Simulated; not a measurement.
# Be6Pd: from a guess to a relaxed structure, part 3 of 3

Where does this trial cell of Be6Pd go when cell and atoms are let free?

DFT PBE, scalar-relativistic, plane waves, PAW.

**5. Final relaxation**

The end of the coarse run is made exact in the group found at a tolerance of 0.06 Å and reduced to its primitive cell.

Input file input.yaml:

```yaml
crystal:
  lattice:
    - [4.8730357574, 0.0, 0.0]
    - [0.0, 4.8730357574, 0.0]
    - [0.0, 0.0, 4.8730357574]
  atoms:
    - { symbol: Be, position: [0.5, 0.5, 0.1969368889] }
    - { symbol: Be, position: [0.5, 0.5, 0.8030631111] }
    - { symbol: Be, position: [0.1969368889, 0.5, 0.5] }
    - { symbol: Be, position: [0.8030631111, 0.5, 0.5] }
    - { symbol: Be, position: [0.5, 0.1969368889, 0.5] }
    - { symbol: Be, position: [0.5, 0.8030631111, 0.5] }
    - { symbol: Pd, position: [0.0, 0.0, 0.0] }
basis:
  ecutwfc: 420
kpoints:
  mp_grid: { grid: [8, 8, 8] }
hamiltonian:
  xc: pbe
scf:
  occupations: { method: gaussian, width: 0.1 }
output:
  forces: true
  stress: true
  eigenvalues: true
relax:
  adjacent_minimum: "off"
  f_tol: 0.01
  max_steps: 80
  cell: { stress_tol: 0.05 }
```

Launch:

```bash
$ dft run input.yaml --threads 1 --pin off --max-ram 2048MiB --backend cpu --events-out ev --progress --plain --runs-dir out
```

Output:

```text
Warning: RAYON_NUM_THREADS=1 ignored (pool sized by the plan → 1); use --threads N
Engine: dft, aarch64-unknown-linux-gnu
Pseudopotentials: kind: paw
Pseudopotential: Be, paw, valence charge 2, recommended cutoff 420 eV (normal), Be.paw
Pseudopotential: Pd, paw, valence charge 18, recommended cutoff 420 eV (normal), Pd.paw
Functional definition: PBE
  parameter kappa = 0.804
  parameter beta = 0.06672455060314922
  exchange = pbe_x(kappa = kappa, mu = beta*pi^2/3)
  correlation = pbe_c(beta = beta)
Crystal: 7 atoms, lattice volume = 115.717 Å³
Basis set: ecut = 420 eV, 2301 PW (Γ), exchange–correlation on 72×72×72 points (8 copies of the dense FFT grid, shifted against one another)
Bands: 22, of which v1, the nominal top of the filled ones, is band 15 counted from 1 (14 counted from 0)
Symmetry: 48 space group operations
Space group: Pm-3m (ITA 221), of the structure as read, at distance tolerance 4.9e-5 Å
k-points: 35 of 512
Non-local potential: Be, projectors of the file, l = 0: 2, l = 1: 2, l = 2: 1
Non-local potential: Pd, projectors of the file, l = 0: 2, l = 1: 2, l = 2: 2, l = 3: 1
PAW form: soft (Blöchl's): semilocal exchange-correlation on the pseudo side does not see the compensation charge
PAW one-centre angular grid: Be, 110 points (default); XC on 64 Gauss nodes
PAW one-centre angular grid: Pd, 590 points (default); XC on 64 Gauss nodes
Initial density: superposition of atomic densities (neutral atoms: chi_scale 0, normalization atom), corrected by the library's trained network
Initial wavefunctions: pseudopotential atomic-orbital guess
Functional: x = pbe(κ = 0.804, μ = 0.2195149727645171), c = pbe(β = 0.06672455060314922)
SCF iter   1: F=—  HF=-7518.941377 eV  |F-HF|=—  |Δ(HF+E_count)|=         —  Δρ=1.68e-2  dr2=7.84e-1  ethr=1.77e-3  ⟨swp⟩=5.6  Hψ=3901  notcnv=0
preconditioner: auto → Kerker (q_TF=auto, 2.179 Å⁻¹)  [metal: Δε(μ)=0.052 eV  Ē_g=4.765 eV  σ=0.100 eV  W_gap=0.27  n_scr=18 (ndim 8)  ℏωp=16.2 eV  f_vac=0.000  D(μ)=3.20/eV (n_scr^D=26)]
SCF iter   2: F=—  HF=-7518.873500 eV  |F-HF|=—  |Δ(HF+E_count)|=   6.79e-2  Δρ=5.14e-3  dr2=9.07e-2  ethr=1.77e-3  ⟨swp⟩=1.0  Hψ=1050  notcnv=0  defer=1
SCF iter   3: F=—  HF=-7518.861514 eV  |F-HF|=—  |Δ(HF+E_count)|=   1.20e-2  Δρ=1.55e-3  dr2=4.53e-3  ethr=3.02e-4  ⟨swp⟩=1.0  Hψ=696  notcnv=0  defer=1
SCF iter   4: F=—  HF=-7518.860509 eV  |F-HF|=—  |Δ(HF+E_count)|=   1.01e-3  Δρ=2.44e-4  dr2=7.68e-5  ethr=1.51e-5  ⟨swp⟩=2.5  Hψ=1183  notcnv=0  defer=1
SCF iter   5: F=—  HF=-7518.860165 eV  |F-HF|=—  |Δ(HF+E_count)|=   3.44e-4  Δρ=8.04e-5  dr2=9.44e-6  ethr=2.56e-7  ⟨swp⟩=2.3  Hψ=1071  notcnv=0  defer=1
SCF iter   6: F=—  HF=-7518.860168 eV  |F-HF|=—  |Δ(HF+E_count)|=   2.86e-6  Δρ=2.24e-5  dr2=8.88e-7  ethr=3.15e-8  ⟨swp⟩=2.5  Hψ=1152  notcnv=0  defer=1
SCF iter   7: F=-7518.860168 eV  HF=-7518.860168 eV  |F-HF|=1.56e-8  |Δ(HF+E_count)|=   1.62e-7  Δρ=6.08e-6  dr2=7.90e-8  ethr=3.33e-10  ⟨swp⟩=8.7  Hψ=3303  notcnv=0
SCF 1 converged in 7 iterations: F = -7518.860168 eV  dr2 = 7.90e-8
relax step   1: F+E_penalty+E_count = -7518.86016769 eV  Δ(F+E_penalty+E_count) = +0.000e0 eV  max|allowed force component| = 7.175e-2 eV/Å  Δτ_max = 0.0000 Å  P = +0.511 GPa  Ω = 115.717 Å³  (7 SCF iters, dr2 threshold 1.00e-7 eV, accepted)
Crystal: 7 atoms, lattice volume = 116.564 Å³
Initial density: handed on by an earlier stage of this run
Initial wavefunctions: those handed on with the density
iter 1 solved again at ethr=6.88e-5 eV; its pass at ethr=3.10e-3 eV (dr2=2.06e-2 eV) is discarded
SCF iter   1: F=—  HF=-7518.865159 eV  |F-HF|=—  |Δ(HF+E_count)|=         —  Δρ=2.71e-3  dr2=2.20e-2  ethr=6.88e-5  ⟨swp⟩=1.1  Hψ=3325  notcnv=0
preconditioner: auto → Kerker (q_TF=auto, 2.176 Å⁻¹)  [metal: Δε(μ)=0.050 eV  Ē_g=4.631 eV  σ=0.100 eV  W_gap=0.27  n_scr=18 (ndim 8)  ℏωp=16.1 eV  f_vac=0.000  D(μ)=2.64/eV (n_scr^D=18)]
SCF iter   2: F=—  HF=-7518.863503 eV  |F-HF|=—  |Δ(HF+E_count)|=   1.66e-3  Δρ=1.04e-3  dr2=4.19e-3  ethr=6.88e-5  ⟨swp⟩=1.0  Hψ=770  notcnv=0
SCF iter   3: F=—  HF=-7518.863059 eV  |F-HF|=—  |Δ(HF+E_count)|=   4.44e-4  Δρ=1.58e-4  dr2=7.22e-5  ethr=1.40e-5  ⟨swp⟩=1.0  Hψ=770  notcnv=0
SCF iter   4: F=—  HF=-7518.862694 eV  |F-HF|=—  |Δ(HF+E_count)|=   3.65e-4  Δρ=2.94e-5  dr2=1.04e-6  ethr=2.41e-7  ⟨swp⟩=2.5  Hψ=1118  notcnv=0
iter 5 did not close the SCF: its close was put off for the readings that it lacked (scf_convergence_deferred on its scf_iter line)
SCF iter   5: F=-7518.862695 eV  HF=-7518.862694 eV  |F-HF|=3.75e-8  |Δ(HF+E_count)|=   2.10e-7  Δρ=6.85e-6  dr2=6.19e-8  ethr=3.47e-9  ⟨swp⟩=2.3  Hψ=1276  notcnv=0
SCF iter   6: F=-7518.862695 eV  HF=-7518.862695 eV  |F-HF|=2.17e-9  |Δ(HF+E_count)|=   4.57e-8  Δρ=1.12e-6  dr2=1.75e-9  ethr=2.06e-10  ⟨swp⟩=2.1  Hψ=2246  notcnv=0
SCF 2 converged in 6 iterations: F = -7518.862695 eV  dr2 = 1.75e-9
relax step   2: F+E_penalty+E_count = -7518.86269452 eV  Δ(F+E_penalty+E_count) = -2.527e-3 eV  max|allowed force component| = 1.357e-2 eV/Å  Δτ_max = 0.0022 Å  P = +0.273 GPa  Ω = 116.564 Å³  energy of the carried Pulay correction = -1.144e-4 eV  (6 SCF iters, dr2 threshold 6.53e-7 eV, accepted)
Crystal: 7 atoms, lattice volume = 117.492 Å³
iter 1 solved again at ethr=8.47e-5 eV; its pass at ethr=3.10e-3 eV (dr2=2.54e-2 eV) is discarded
SCF iter   1: F=—  HF=-7518.866364 eV  |F-HF|=—  |Δ(HF+E_count)|=         —  Δρ=2.93e-3  dr2=2.71e-2  ethr=8.47e-5  ⟨swp⟩=1.0  Hψ=3320  notcnv=0
preconditioner: auto → Kerker (q_TF=auto, 2.173 Å⁻¹)  [metal: Δε(μ)=0.043 eV  Ē_g=4.610 eV  σ=0.100 eV  W_gap=0.24  n_scr=18 (ndim 8)  ℏωp=16.1 eV  f_vac=0.000  D(μ)=2.57/eV (n_scr^D=18)]
SCF iter   2: F=—  HF=-7518.864324 eV  |F-HF|=—  |Δ(HF+E_count)|=   2.04e-3  Δρ=1.12e-3  dr2=5.27e-3  ethr=8.47e-5  ⟨swp⟩=1.0  Hψ=770  notcnv=0
SCF iter   3: F=—  HF=-7518.863751 eV  |F-HF|=—  |Δ(HF+E_count)|=   5.73e-4  Δρ=1.70e-4  dr2=9.13e-5  ethr=1.76e-5  ⟨swp⟩=1.0  Hψ=770  notcnv=0
SCF iter   4: F=—  HF=-7518.863392 eV  |F-HF|=—  |Δ(HF+E_count)|=   3.59e-4  Δρ=3.23e-5  dr2=1.31e-6  ethr=3.04e-7  ⟨swp⟩=2.6  Hψ=1150  notcnv=0
iter 5 did not close the SCF: its close was put off for the readings that it lacked (scf_convergence_deferred on its scf_iter line)
SCF iter   5: F=-7518.863392 eV  HF=-7518.863392 eV  |F-HF|=4.96e-8  |Δ(HF+E_count)|=   2.31e-7  Δρ=8.14e-6  dr2=9.86e-8  ethr=4.36e-9  ⟨swp⟩=2.2  Hψ=1256  notcnv=0
SCF iter   6: F=-7518.863392 eV  HF=-7518.863392 eV  |F-HF|=3.45e-9  |Δ(HF+E_count)|=   6.36e-8  Δρ=1.40e-6  dr2=3.15e-9  ethr=3.29e-10  ⟨swp⟩=2.2  Hψ=2501  notcnv=0
SCF 3 converged in 6 iterations: F = -7518.863392 eV  dr2 = 3.15e-9
relax step   3: F+E_penalty+E_count = -7518.86339232 eV  Δ(F+E_penalty+E_count) = -6.978e-4 eV  max|allowed force component| = 2.896e-3 eV/Å  Δτ_max = 0.0008 Å  P = -0.001 GPa  Ω = 117.492 Å³  energy of the carried Pulay correction = -2.387e-4 eV  (6 SCF iters, dr2 threshold 1.87e-7 eV, accepted)
Initial wavefunctions: pseudopotential atomic-orbital guess (no wavefunctions were taken with the density)
iter 1 solved again at ethr=2.69e-5 eV; its pass at ethr=3.10e-3 eV (dr2=8.07e-3 eV) is discarded
SCF iter   1: F=—  HF=-7518.863842 eV  |F-HF|=—  |Δ(HF+E_count)|=         —  Δρ=7.84e-5  dr2=3.30e-7  ethr=2.69e-5  ⟨swp⟩=1.6  Hψ=5028  notcnv=0
eigensolver tolerance schedule: the retry pair's looser diagonalisation over-reported the residual by 24470.70 of it (diagonalisation noise at an unbounded share of the residual, at the tolerance the schedule requests for it); recorded, not acted on — ethr = c·dr2/N_el stays at c = 1.0e-1
preconditioner: auto → Kerker (q_TF=auto, 2.173 Å⁻¹)  [metal: Δε(μ)=0.057 eV  Ē_g=4.589 eV  σ=0.100 eV  W_gap=0.31  n_scr=18 (ndim 8)  ℏωp=16.1 eV  f_vac=0.000  D(μ)=2.52/eV (n_scr^D=18)]
SCF iter   2: F=—  HF=-7518.863606 eV  |F-HF|=—  |Δ(HF+E_count)|=   2.37e-4  Δρ=3.90e-5  dr2=7.86e-8  ethr=1.10e-9  ⟨swp⟩=3.0  Hψ=1609  notcnv=0
SCF iter   3: F=—  HF=-7518.863628 eV  |F-HF|=—  |Δ(HF+E_count)|=   2.23e-5  Δρ=1.57e-5  dr2=1.16e-8  ethr=2.62e-10  ⟨swp⟩=1.2  Hψ=813  notcnv=0
SCF iter   4: F=—  HF=-7518.863632 eV  |F-HF|=—  |Δ(HF+E_count)|=   4.31e-6  Δρ=3.44e-7  dr2=1.63e-10  ethr=3.87e-11  ⟨swp⟩=2.5  Hψ=1099  notcnv=0
iter 5 did not close the SCF: its close was put off for the readings that it lacked (scf_convergence_deferred on its scf_iter line)
SCF iter   5: F=-7518.863632 eV  HF=-7518.863632 eV  |F-HF|=4.00e-11  |Δ(HF+E_count)|=  3.02e-10  Δρ=1.23e-7  dr2=2.46e-11  ethr=1.00e-12  ⟨swp⟩=2.0  Hψ=943  notcnv=0
SCF iter   6: F=-7518.863632 eV  HF=-7518.863632 eV  |F-HF|=1.82e-12  |Δ(HF+E_count)|=  4.73e-11  Δρ=3.24e-8  dr2=1.98e-12  ethr=1.00e-12  ⟨swp⟩=3.6  Hψ=2683  notcnv=0
SCF 4 converged in 6 iterations: F = -7518.863632 eV  dr2 = 1.98e-12
relax step   4: F+E_penalty+E_count = -7518.86363231 eV  Δ(F+E_penalty+E_count) = -2.400e-4 eV  max|allowed force component| = 2.884e-3 eV/Å  Δτ_max = 0.0000 Å  P = -0.001 GPa  Ω = 117.492 Å³  stress off target by 6.20e-4 GPa  SCF on the basis re-selected at this cell (its energy is not comparable with the rows above)  (6 SCF iters)
basis re-selected at this cell: Δ(F+E_penalty+E_count) = -2.400e-4 eV, ΔP = +0.000 GPa vs the last step (what re-selecting the basis moved, of the pressure what is left beyond the Pulay correction that the steps carried, after the strain that the cell walked since its last selection, with what the two solves' SCF thresholds leave and, on support functions, any second-order correction that the steps lacked; it is no measure of the basis error at this ecutwfc). This SCF's stress stands 6.20e-4 GPa from its target on what of the cell is left free (relax.cell.stress_tol is 5.00e-2 GPa) and its largest allowed force component is 2.88e-3 eV/Å (relax.f_tol is 1.00e-2 eV/Å): within both
SCF converged after 6 iterations
Free energy (F): -7518.863632 eV
Harris-Foulkes:  -7518.863632 eV  (|F-HF|=1.82e-12)
Internal energy: -7518.851048 eV  (E = F + TS)
E sigma→0 (E₀):  -7518.857340 eV
Entropy (-TS):   -0.012584 eV (-1.798 meV/atom)
Fermi energy:    3.322107 eV
--- Per-component energies (eV) ---
  E_band       = -403.730765
  E_kinetic    = 616.800584
  E_local      = -3625.029461  (includes V_loc(G=0)·N_el)
  E_nonlocal   = 255.969764
  E_hartree    = 1503.730192
  E_xc         = -272.730328
  E_vxc        = -316.802418  (∫ρ·V_xc dr)
  E_paw        = -4111.001735  (= ΣΔE_a)
  E_vpaw       = -342.129896  (= ΣTr[D̂ρ^β])
  E_aug_tail   = 0.000196  (compensation charges beyond the density's cutoff)
  E_ewald      = -1886.590261
  E_smearing   = -0.012584  (= −TS)
  E_closure    = 0.000000  (closes the sum)
  Σ components = -7518.863632   (vs F -7518.863632, Δ=0.00e0)
--- Forces (eV/Å), atoms counted from 1 ---
  atom   1  Be     0.00000000     0.00000000     0.00288435
  atom   2  Be    -0.00000000    -0.00000000    -0.00288435
  atom   3  Be     0.00288435    -0.00000000     0.00000000
  atom   4  Be    -0.00288435     0.00000000    -0.00000000
  atom   5  Be     0.00000000     0.00288435    -0.00000000
  atom   6  Be    -0.00000000    -0.00288435     0.00000000
  atom   7  Pd    -0.00000000    -0.00000000    -0.00000000
  max |Σ_I F_I| component: 3.54e-17 eV/Å
--- Stress (GPa, compression-positive) ---
       -0.000620      -0.000000       0.000000
       -0.000000      -0.000620       0.000000
        0.000000       0.000000      -0.000620
  P = ⅓ Tr σ = -0.0006 GPa (-0.006 kbar)
--- Band table (eV; the first three rows and the last of 35) ---
  k-point 0: bands = ["-79.4059", "-45.1797", "-45.1797", "-45.1797", "-4.3286", "0.2792", "1.0175", "1.0175", "1.0175", "1.5999", "1.5999", "2.3608", "2.3608", "2.3608", "3.0755", "3.0755", "5.9342", "5.9342", "5.9342", "6.6061", "7.5930", "7.5930"]
  k-point 1: bands = ["-79.4059", "-45.1797", "-45.1797", "-45.1797", "-4.2896", "-0.0362", "0.9134", "1.0470", "1.0470", "1.6496", "2.0033", "2.3683", "2.3913", "2.3913", "3.0170", "3.2022", "5.4850", "5.4850", "5.9255", "6.4671", "7.4637", "7.9662"]
  k-point 2: bands = ["-79.4059", "-45.1797", "-45.1797", "-45.1797", "-4.1871", "-0.6125", "0.9445", "1.1184", "1.1184", "1.7934", "2.3701", "2.3868", "2.4980", "2.4980", "2.8502", "3.6643", "4.7166", "4.7166", "5.9041", "6.1747", "7.2028", "8.5288"]
  k-point 34: bands = ["-79.4059", "-45.1797", "-45.1797", "-45.1797", "-3.6035", "-0.2292", "-0.2292", "-0.2292", "2.0069", "2.0069", "2.0069", "2.5409", "2.5409", "2.7955", "2.7955", "2.7955", "4.6629", "4.9662", "4.9662", "4.9662", "9.9612", "11.2772"]
--- Relaxed structure (3 steps of the walk, 3 accepted, 1 SCFs on fresh bases) ---
  F+E_penalty+E_count = -7518.86363231 eV   max|allowed force component| = 2.884e-3 eV/Å   (the final SCF, on the basis selected at the relaxed cell)
  cell:  # Å, volume = 117.4917 Å³
    - [4.897814647708693, -1.1234591342258874e-34, -3.209883240645393e-35]
    - [-1.1234591342258874e-34, 4.897814647708693, 0.0]
    - [-1.7654357823549661e-34, 0.0, 4.897814647708693]
  atoms:
    - { symbol: Be, position: [0.49999999999999994, 0.49999999999999994, 0.19755632252037156] }
    - { symbol: Be, position: [0.49999999999999994, 0.49999999999999994, 0.8024436774796284] }
    - { symbol: Be, position: [0.19755632252037156, 0.49999999999999994, 0.49999999999999994] }
    - { symbol: Be, position: [0.8024436774796284, 0.49999999999999994, 0.49999999999999994] }
    - { symbol: Be, position: [0.49999999999999994, 0.19755632252037156, 0.49999999999999994] }
    - { symbol: Be, position: [0.49999999999999994, 0.8024436774796284, 0.49999999999999994] }
    - { symbol: Pd, position: [-5.4033307982501183e-20, -1.2713719525294501e-20, -3.178429881323657e-21] }
```

Wall time 22 s (1 thread of Arm Neoverse V2, shared host); peak memory 0.39 GiB.

Step by step:

| step | E - E(step 1) (eV/cell) | largest force component (eV/Å) | pressure (GPa) | volume (Å³) |
| --- | --- | --- | --- | --- |
| 1 | 0.0000 | 0.0717 | 0.51 | 115.72 |
| 2 | -0.0025 | 0.0136 | 0.27 | 116.56 |
| 3 | -0.0032 | 0.0029 | 0.00 | 117.49 |
| 4 | -0.0035 | 0.0029 | 0.00 | 117.49 |

Step 1 is the start. Step 4 repeats the geometry before it on a plane-wave basis chosen anew for that cell, so its energy need not be comparable with the rows above.

|  | before | after | change |
| --- | --- | --- | --- |
| a (Å) | 4.873 | 4.898 | +0.5 % |
| b (Å) | 4.873 | 4.898 | +0.5 % |
| c (Å) | 4.873 | 4.898 | +0.5 % |
| volume (Å³/atom) | 16.53 | 16.78 | +1.5 % |
| shortest distance (Å) | 1.919 | 1.935 | +0.8 % |
| space group (0.01 Å) | Pm-3m | Pm-3m | same |

Forces and stress were held to the start's 48 operations: a distortion of lower symmetry was not tested.

**6. Outcome**

What follows sums up all 3 parts. Changes of volume or cell count from the first structure of part 1.

| quantity | value |
| --- | --- |
| symmetry at the end (tolerance 0.05 Å) | space group Pm-3m (No. 221) |
| conventional cell | a = 4.898 Å, b = 4.898 Å, c = 4.898 Å, α = 90.00°, β = 90.00°, γ = 90.00° |
| volume | 16.78 Å³/atom |
| energy over the elements | +1.51 eV/atom |
| gap on the mesh | none (metal) |

What this shows: The space group Pm-3m (No. 221) is kept, and the volume per atom grows by 119.1 % from the first guess. With a positive formation energy it can't be a ground state. No finished test with a distortion of lower symmetry is shown, so the end may be a saddle point. Other magnetic orders were not searched.
